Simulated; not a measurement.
**interstitial Si in Si: molecular dynamics**

Aim: see whether the interstitial stays in its void or moves on. The start is relaxed first. Runs: 160 steps of 2 fs under a Langevin thermostat at 1200 K; 230 steps of 3 fs under a Nosé-Hoover thermostat at 1680 K. The host cell (diamond) has 16 atoms; the extra atom is the last.

Program: an electronic-structure code. Level of theory: DFT PBE, plane waves, PAW, scalar-relativistic, no spin polarisation. These are calculated values, not measurements.

## Step 1: The starting structure

The cell holds 17 atoms (Si17): a = 7.679 Å, b = 7.679 Å, c = 7.679 Å, α = 60.00°, β = 60.00°, γ = 60.00°.

Structure file:

```
CELL_PARAMETERS angstrom
0.00000 5.43000 5.43000
5.43000 0.00000 5.43000
5.43000 5.43000 0.00000
ATOMIC_POSITIONS crystal
Si 0.00000 0.00000 0.00000
Si 0.12500 0.12500 0.12500
Si 0.00000 0.00000 0.50000
Si 0.12500 0.12500 0.62500
Si 0.00000 0.50000 0.00000
Si 0.12500 0.62500 0.12500
Si 0.00000 0.50000 0.50000
Si 0.12500 0.62500 0.62500
Si 0.50000 0.00000 0.00000
Si 0.62500 0.12500 0.12500
Si 0.50000 0.00000 0.50000
Si 0.62500 0.12500 0.62500
Si 0.50000 0.50000 0.00000
Si 0.62500 0.62500 0.12500
Si 0.50000 0.50000 0.50000
Si 0.62500 0.62500 0.62500
Si 0.80620 0.81405 0.55856
```

## Step 2: Relaxing the start

input.yaml

```yaml
accuracy: low
crystal:
  lattice:
    - [0.0, 5.43, 5.43]
    - [5.43, 0.0, 5.43]
    - [5.43, 5.43, 0.0]
  atoms:
    - { symbol: Si, position: [0.0, 0.0, 0.0] }
    - { symbol: Si, position: [0.125, 0.125, 0.125] }
    - { symbol: Si, position: [0.0, 0.0, 0.5] }
    - { symbol: Si, position: [0.125, 0.125, 0.625] }
    - { symbol: Si, position: [0.0, 0.5, 0.0] }
    - { symbol: Si, position: [0.125, 0.625, 0.125] }
    - { symbol: Si, position: [0.0, 0.5, 0.5] }
    - { symbol: Si, position: [0.125, 0.625, 0.625] }
    - { symbol: Si, position: [0.5, 0.0, 0.0] }
    - { symbol: Si, position: [0.625, 0.125, 0.125] }
    - { symbol: Si, position: [0.5, 0.0, 0.5] }
    - { symbol: Si, position: [0.625, 0.125, 0.625] }
    - { symbol: Si, position: [0.5, 0.5, 0.0] }
    - { symbol: Si, position: [0.625, 0.625, 0.125] }
    - { symbol: Si, position: [0.5, 0.5, 0.5] }
    - { symbol: Si, position: [0.625, 0.625, 0.625] }
    - { symbol: Si, position: [0.8061964, 0.8140475, 0.5585592] }
basis:
  ecutwfc: 420.0
kpoints:
  mp_grid: { grid: [2, 2, 2] }
hamiltonian:
  xc: pbe
  pseudopotentials: { kind: paw, paw: { folder: soft_1 } }
scf:
  occupations: { method: fermi_dirac, width: 0.02 }
  lower_state_search: "off"
relax:
  f_tol: 0.08
  max_steps: 25
  adjacent_minimum: "off"
```

Launch:

```
$ dft run input.yaml --threads 1 --pin off --max-ram 3072MiB --backend cpu --events-out ev --progress --plain --runs-dir out
```

Output, shortened:

```text
Warning: RAYON_NUM_THREADS=1 ignored (pool sized by the plan → 1); use --threads N
[...]
Pseudopotentials: kind: paw
Pseudopotential: Si, paw, valence charge 4, recommended cutoff 420 eV (normal), <dir>
Functional definition: PBE
[...]
Crystal: 17 atoms, lattice volume = 320.206 Å³
Basis set: ecut = 420 eV, 6231 PW (Γ), exchange–correlation on 108×108×108 points (8 copies of the dense FFT grid, shifted against one another)
Bands: 51, of which v1, the nominal top of the filled ones, is band 34 counted from 1 (33 counted from 0)
Symmetry: 1 space group operations
Space group: P1 (ITA 1), of the structure as read, at distance tolerance 6.8e-5 Å
k-points: 8
[...]
SCF iter   1: F=—  HF=-10805.320340 eV  |F-HF|=—  |Δ(HF+E_count)|=         —  Δρ=4.66e-2  dr2=8.29e0  ethr=3.10e-3  ⟨swp⟩=9.0  Hψ=2452  notcnv=0  defer=35
[...]
relax step   1: F+E_penalty+E_count = -10803.25612400 eV  Δ(F+E_penalty+E_count) = +0.000e0 eV  max|allowed force component| = 2.661e0 eV/Å  Δτ_max = 0.0000 Å  (7 SCF iters, dr2 threshold 1.00e-4 eV, accepted)
[...]
relax step   4: F+E_penalty+E_count = -10804.25102358 eV  Δ(F+E_penalty+E_count) = -1.532e-2 eV  max|allowed force component| = 8.937e-2 eV/Å  Δτ_max = 0.1102 Å  (7 SCF iters, accepted)
[...]
relax step   5: F+E_penalty+E_count = -10804.25466412 eV  Δ(F+E_penalty+E_count) = -3.641e-3 eV  max|allowed force component| = 3.319e-2 eV/Å  Δτ_max = 0.0336 Å  (6 SCF iters, accepted)
[...]
SCF iter   3: F=—  HF=-10804.258333 eV  |F-HF|=—  |Δ(HF+E_count)|=   4.60e-4  Δρ=1.73e-4  dr2=7.75e-5  ethr=4.58e-6  ⟨swp⟩=2.9  Hψ=574  notcnv=0  defer=78
```

## Step 3: More of the same log: start relaxed

Output, continued:

```text
SCF iter   4: F=—  HF=-10804.258315 eV  |F-HF|=—  |Δ(HF+E_count)|=   1.75e-5  Δρ=2.69e-5  dr2=4.66e-6  ethr=1.14e-7  ⟨swp⟩=2.5  Hψ=602  notcnv=0  defer=78
SCF iter   5: F=—  HF=-10804.258316 eV  |F-HF|=—  |Δ(HF+E_count)|=   7.04e-7  Δρ=8.91e-6  dr2=4.80e-7  ethr=6.86e-9  ⟨swp⟩=2.0  Hψ=480  notcnv=0  defer=78
SCF iter   6: F=-10804.258316 eV  HF=-10804.258316 eV  |F-HF|=2.32e-8  |Δ(HF+E_count)|=   2.29e-7  Δρ=3.25e-6  dr2=8.49e-8  ethr=1.47e-10  ⟨swp⟩=5.0  Hψ=1394  notcnv=0
SCF 6 converged in 6 iterations: F = -10804.258316 eV  dr2 = 8.49e-8
relax step   6: F+E_penalty+E_count = -10804.25831632 eV  Δ(F+E_penalty+E_count) = -3.652e-3 eV  max|allowed force component| = 9.157e-2 eV/Å  Δτ_max = 0.0646 Å  (6 SCF iters, accepted)
SCF iter   1: F=—  HF=-10804.267206 eV  |F-HF|=—  |Δ(HF+E_count)|=         —  Δρ=3.54e-3  dr2=4.98e-2  ethr=9.86e-4  ⟨swp⟩=5.0  Hψ=1346  notcnv=0  defer=57
preconditioner: auto → Kerker (q_TF=auto, 2.107 Å⁻¹)  [metal: Δε(μ)=0.042 eV  Ē_g=7.929 eV  σ=0.020 eV  W_gap=0.47  n_scr=58 (ndim 8)  ℏωp=17.1 eV  f_vac=0.000  D(μ)=9.84/eV (n_scr^D=64)]
SCF iter   2: F=—  HF=-10804.261277 eV  |F-HF|=—  |Δ(HF+E_count)|=   5.93e-3  Δρ=2.13e-3  dr2=1.72e-2  ethr=7.33e-5  ⟨swp⟩=1.9  Hψ=491  notcnv=0  defer=77
preconditioner: auto → Resta (q_TF=auto, 2.107 Å⁻¹)  ε∞=5.7  [insulator: Δε(μ)=0.052 eV  Ē_g=7.929 eV  σ=0.020 eV  W_gap=0.56  n_scr=58 (ndim 8)  ℏωp=17.1 eV  f_vac=0.000  D(μ)=8.50/eV (n_scr^D=58)  ε∞_Penn≈5.7]
SCF iter   3: F=—  HF=-10804.258524 eV  |F-HF|=—  |Δ(HF+E_count)|=   2.75e-3  Δρ=2.77e-4  dr2=1.02e-3  ethr=2.53e-5  ⟨swp⟩=2.2  Hψ=534  notcnv=0  defer=78
SCF iter   4: F=—  HF=-10804.258401 eV  |F-HF|=—  |Δ(HF+E_count)|=   1.23e-4  Δρ=1.27e-4  dr2=7.51e-5  ethr=1.49e-6  ⟨swp⟩=2.1  Hψ=527  notcnv=0  defer=78
SCF iter   5: F=—  HF=-10804.258391 eV  |F-HF|=—  |Δ(HF+E_count)|=   9.66e-6  Δρ=2.95e-5  dr2=7.88e-6  ethr=1.10e-7  ⟨swp⟩=2.1  Hψ=547  notcnv=0  defer=78
SCF iter   6: F=—  HF=-10804.258390 eV  |F-HF|=—  |Δ(HF+E_count)|=   8.63e-7  Δρ=9.87e-6  dr2=5.36e-7  ethr=1.16e-8  ⟨swp⟩=2.0  Hψ=486  notcnv=0  defer=78
SCF iter   7: F=-10804.258390 eV  HF=-10804.258390 eV  |F-HF|=1.21e-8  |Δ(HF+E_count)|=   2.26e-7  Δρ=2.43e-6  dr2=4.82e-8  ethr=1.47e-10  ⟨swp⟩=5.0  Hψ=1415  notcnv=0
SCF 7 converged in 7 iterations: F = -10804.258390 eV  dr2 = 4.82e-8
relax step   7: F+E_penalty+E_count = -10804.25839046 eV  Δ(F+E_penalty+E_count) = -7.414e-5 eV  max|allowed force component| = 1.418e-1 eV/Å  Δτ_max = 0.1403 Å  (7 SCF iters, accepted)
SCF iter   1: F=—  HF=-10804.274848 eV  |F-HF|=—  |Δ(HF+E_count)|=         —  Δρ=1.99e-3  dr2=1.75e-2  ethr=1.35e-4  ⟨swp⟩=4.8  Hψ=1001  notcnv=0  defer=78
preconditioner: auto → Kerker (q_TF=auto, 2.107 Å⁻¹)  [metal: Δε(μ)=0.023 eV  Ē_g=7.934 eV  σ=0.020 eV  W_gap=0.27  n_scr=58 (ndim 8)  ℏωp=17.1 eV  f_vac=0.000  D(μ)=13.48/eV (n_scr^D=112)]
SCF iter   2: F=—  HF=-10804.272798 eV  |F-HF|=—  |Δ(HF+E_count)|=   2.05e-3  Δρ=1.11e-3  dr2=4.19e-3  ethr=2.57e-5  ⟨swp⟩=1.2  Hψ=474  notcnv=0  defer=78
SCF iter   3: F=—  HF=-10804.272253 eV  |F-HF|=—  |Δ(HF+E_count)|=   5.45e-4  Δρ=1.88e-4  dr2=1.32e-4  ethr=6.16e-6  ⟨swp⟩=2.5  Hψ=504  notcnv=0  defer=78
SCF iter   4: F=-10804.272252 eV  HF=-10804.272252 eV  |F-HF|=6.15e-7  |Δ(HF+E_count)|=   1.13e-6  Δρ=3.77e-5  dr2=8.30e-6  ethr=2.96e-8  ⟨swp⟩=3.0  Hψ=1555  notcnv=0
SCF 8 converged in 4 iterations: F = -10804.272252 eV  dr2 = 8.30e-6
relax step   8: F+E_penalty+E_count = -10804.27225158 eV  Δ(F+E_penalty+E_count) = -1.386e-2 eV  max|allowed force component| = 9.574e-2 eV/Å  Δτ_max = 0.0543 Å  (4 SCF iters, dr2 threshold 2.01e-5 eV, accepted)
SCF iter   1: F=—  HF=-10804.299472 eV  |F-HF|=—  |Δ(HF+E_count)|=         —  Δρ=3.99e-3  dr2=8.98e-2  ethr=1.08e-3  ⟨swp⟩=4.9  Hψ=1248  notcnv=0  defer=58
preconditioner: auto → Resta (q_TF=auto, 2.107 Å⁻¹)  ε∞=5.7  [insulator: Δε(μ)=0.069 eV  Ē_g=7.934 eV  σ=0.020 eV  W_gap=0.59  n_scr=58 (ndim 8)  ℏωp=17.1 eV  f_vac=0.000  D(μ)=9.33/eV (n_scr^D=58)  ε∞_Penn≈5.7]
SCF iter   2: F=—  HF=-10804.285129 eV  |F-HF|=—  |Δ(HF+E_count)|=   1.43e-2  Δρ=2.04e-3  dr2=1.22e-2  ethr=1.32e-4  ⟨swp⟩=2.6  Hψ=538  notcnv=0  defer=80
preconditioner: auto → Kerker (q_TF=auto, 2.107 Å⁻¹)  [metal: Δε(μ)=0.033 eV  Ē_g=7.935 eV  σ=0.020 eV  W_gap=0.37  n_scr=58 (ndim 8)  ℏωp=17.1 eV  f_vac=0.000  D(μ)=11.63/eV (n_scr^D=88)]
SCF iter   3: F=—  HF=-10804.283915 eV  |F-HF|=—  |Δ(HF+E_count)|=   1.21e-3  Δρ=6.86e-4  dr2=1.45e-3  ethr=1.80e-5  ⟨swp⟩=2.9  Hψ=554  notcnv=0  defer=80
SCF iter   4: F=—  HF=-10804.283849 eV  |F-HF|=—  |Δ(HF+E_count)|=   6.65e-5  Δρ=8.77e-5  dr2=6.29e-5  ethr=2.14e-6  ⟨swp⟩=2.1  Hψ=480  notcnv=0  defer=80
SCF iter   5: F=—  HF=-10804.283803 eV  |F-HF|=—  |Δ(HF+E_count)|=   4.54e-5  Δρ=2.92e-5  dr2=3.93e-6  ethr=9.25e-8  ⟨swp⟩=2.1  Hψ=529  notcnv=0  defer=80
SCF iter   6: F=—  HF=-10804.283806 eV  |F-HF|=—  |Δ(HF+E_count)|=   2.63e-6  Δρ=6.38e-6  dr2=2.72e-7  ethr=5.77e-9  ⟨swp⟩=2.1  Hψ=601  notcnv=0  defer=80
SCF iter   7: F=-10804.283806 eV  HF=-10804.283806 eV  |F-HF|=2.39e-9  |Δ(HF+E_count)|=   1.49e-7  Δρ=1.98e-6  dr2=2.80e-8  ethr=1.47e-10  ⟨swp⟩=5.0  Hψ=1280  notcnv=0
SCF 9 converged in 7 iterations: F = -10804.283806 eV  dr2 = 2.80e-8
relax step   9: F+E_penalty+E_count = -10804.28380624 eV  Δ(F+E_penalty+E_count) = -1.155e-2 eV  max|allowed force component| = 6.353e-2 eV/Å  Δτ_max = 0.1226 Å  (7 SCF iters, accepted)
SCF converged after 7 iterations
Free energy (F): -10804.283806 eV
Harris-Foulkes:  -10804.283806 eV  (|F-HF|=2.39e-9)
Internal energy: -10804.269582 eV  (E = F + TS)
E sigma→0 (E₀):  -10804.276694 eV
Entropy (-TS):   -0.014224 eV (-0.837 meV/atom)
Fermi energy:    7.192028 eV
--- Per-component energies (eV) ---
  E_band       = 114.982762
  E_kinetic    = 702.586007
  E_local      = -389.740066  (includes V_loc(G=0)·N_el)
  E_nonlocal   = 387.201206
  E_hartree    = 129.334574
  E_xc         = -963.850556
  E_vxc        = -817.191650  (∫ρ·V_xc dr)
  E_paw        = -8696.165365  (= ΣΔE_a)
  E_vpaw       = -26.542333  (= ΣTr[D̂ρ^β])
  E_aug_tail   = 0.000646  (compensation charges beyond the density's cutoff)
  E_ewald      = -1973.636028
  E_smearing   = -0.014224  (= −TS)
  E_closure    = -0.000000  (closes the sum)
  Σ components = -10804.283806   (vs F -10804.283806, Δ=0.00e0)
--- Forces (eV/Å), atoms counted from 1 ---
  atom   1  Si    -0.04916339    -0.05350176     0.04599251
  atom   2  Si     0.02200810     0.01918029     0.06289144
  atom   3  Si     0.02341715     0.04089598     0.03145797
  atom   4  Si    -0.01001166     0.00580386     0.02356952
  atom   5  Si     0.02041647     0.02142870    -0.01585495
  atom   6  Si    -0.06192929     0.01487291    -0.01990290
  atom   7  Si    -0.04544965     0.05710031    -0.02915049
  atom   8  Si     0.00107605     0.01641304    -0.00585891
  atom   9  Si     0.02749401     0.02318387    -0.01324428
  atom  10  Si     0.01174654    -0.05920258    -0.01380845
  atom  11  Si     0.06353114    -0.06127123    -0.05300293
  atom  12  Si     0.01150044     0.00121910    -0.02057485
  atom  13  Si     0.01533227     0.02077481    -0.03091244
  atom  14  Si    -0.03491127    -0.04064251     0.02801129
  atom  15  Si    -0.01197142    -0.01294553     0.01037213
  atom  16  Si     0.02686082     0.01240303    -0.00567504
  atom  17  Si    -0.00994396    -0.00570680     0.00568893
  max |Σ_I F_I| component: 5.49e-6 eV/Å
--- Relaxed structure (9 steps of the walk, 9 accepted, 0 SCFs on fresh bases) ---
  F+E_penalty+E_count = -10804.28380624 eV   max|allowed force component| = 6.353e-2 eV/Å
  atoms:
    - { symbol: Si, position: [-0.0262650330194591, -0.02568172332013237, 0.07709805553425063] }
    - { symbol: Si, position: [0.13102749486113657, 0.13137057262629975, 0.1286560401235745] }
    - { symbol: Si, position: [0.016692596584677286, 0.019202460175735268, 0.5024602879756827] }
    - { symbol: Si, position: [0.10170985112253444, 0.10184333404895557, 0.6942292841715423] }
    - { symbol: Si, position: [0.00448995938022137, 0.5028277436906309, -0.010393100976937103] }
    - { symbol: Si, position: [0.1309650826771154, 0.6082415309682799, 0.1292481785885426] }
    - { symbol: Si, position: [0.015303993903815066, 0.4618557024933767, 0.5032441472526937] }
    - { symbol: Si, position: [0.13360028391343154, 0.6242940757919229, 0.6176136210085368] }
    - { symbol: Si, position: [0.5025701903276167, 0.0045589744286074485, -0.010238356784379593] }
    - { symbol: Si, position: [0.6074373362595683, 0.1311763010829304, 0.129965090868021] }
    - { symbol: Si, position: [0.46242105900178365, 0.01578423397791276, 0.5042061910239968] }
    - { symbol: Si, position: [0.6236279650446201, 0.13495578390189528, 0.6177253573371827] }
    - { symbol: Si, position: [0.5026331937865837, 0.5029185999187352, -0.010214317468993817] }
    - { symbol: Si, position: [0.6329256336398367, 0.6329023949896823, 0.10125681110918539] }
    - { symbol: Si, position: [0.5076684528790227, 0.5088656707208623, 0.47362595598752577] }
    - { symbol: Si, position: [0.623193020377878, 0.6230604466797222, 0.6176861337941871] }
    - { symbol: Si, position: [0.8361953192596187, 0.8358713978245839, 0.49238982045538837] }
```

Run time: 45 s. Hardware: 1 thread of Arm Neoverse V2, shared host; peak memory 0.5 GiB.

Step by step:

```
step  energy from step 1 (eV/cell)  largest force component (eV/Å)
   1                        0.0000                          2.6615
   2                       -0.7338                          1.1526
   3                       -0.9796                          0.1297
   4                       -0.9949                          0.0894
   5                       -0.9985                          0.0332
   6                       -1.0022                          0.0916
   7                       -1.0023                          0.1418
   8                       -1.0161                          0.0957
   9                       -1.0277                          0.0635
```

Step 1 is the start.

Largest move: Si1, 0.48 Å.

[end of part 1 of 3]
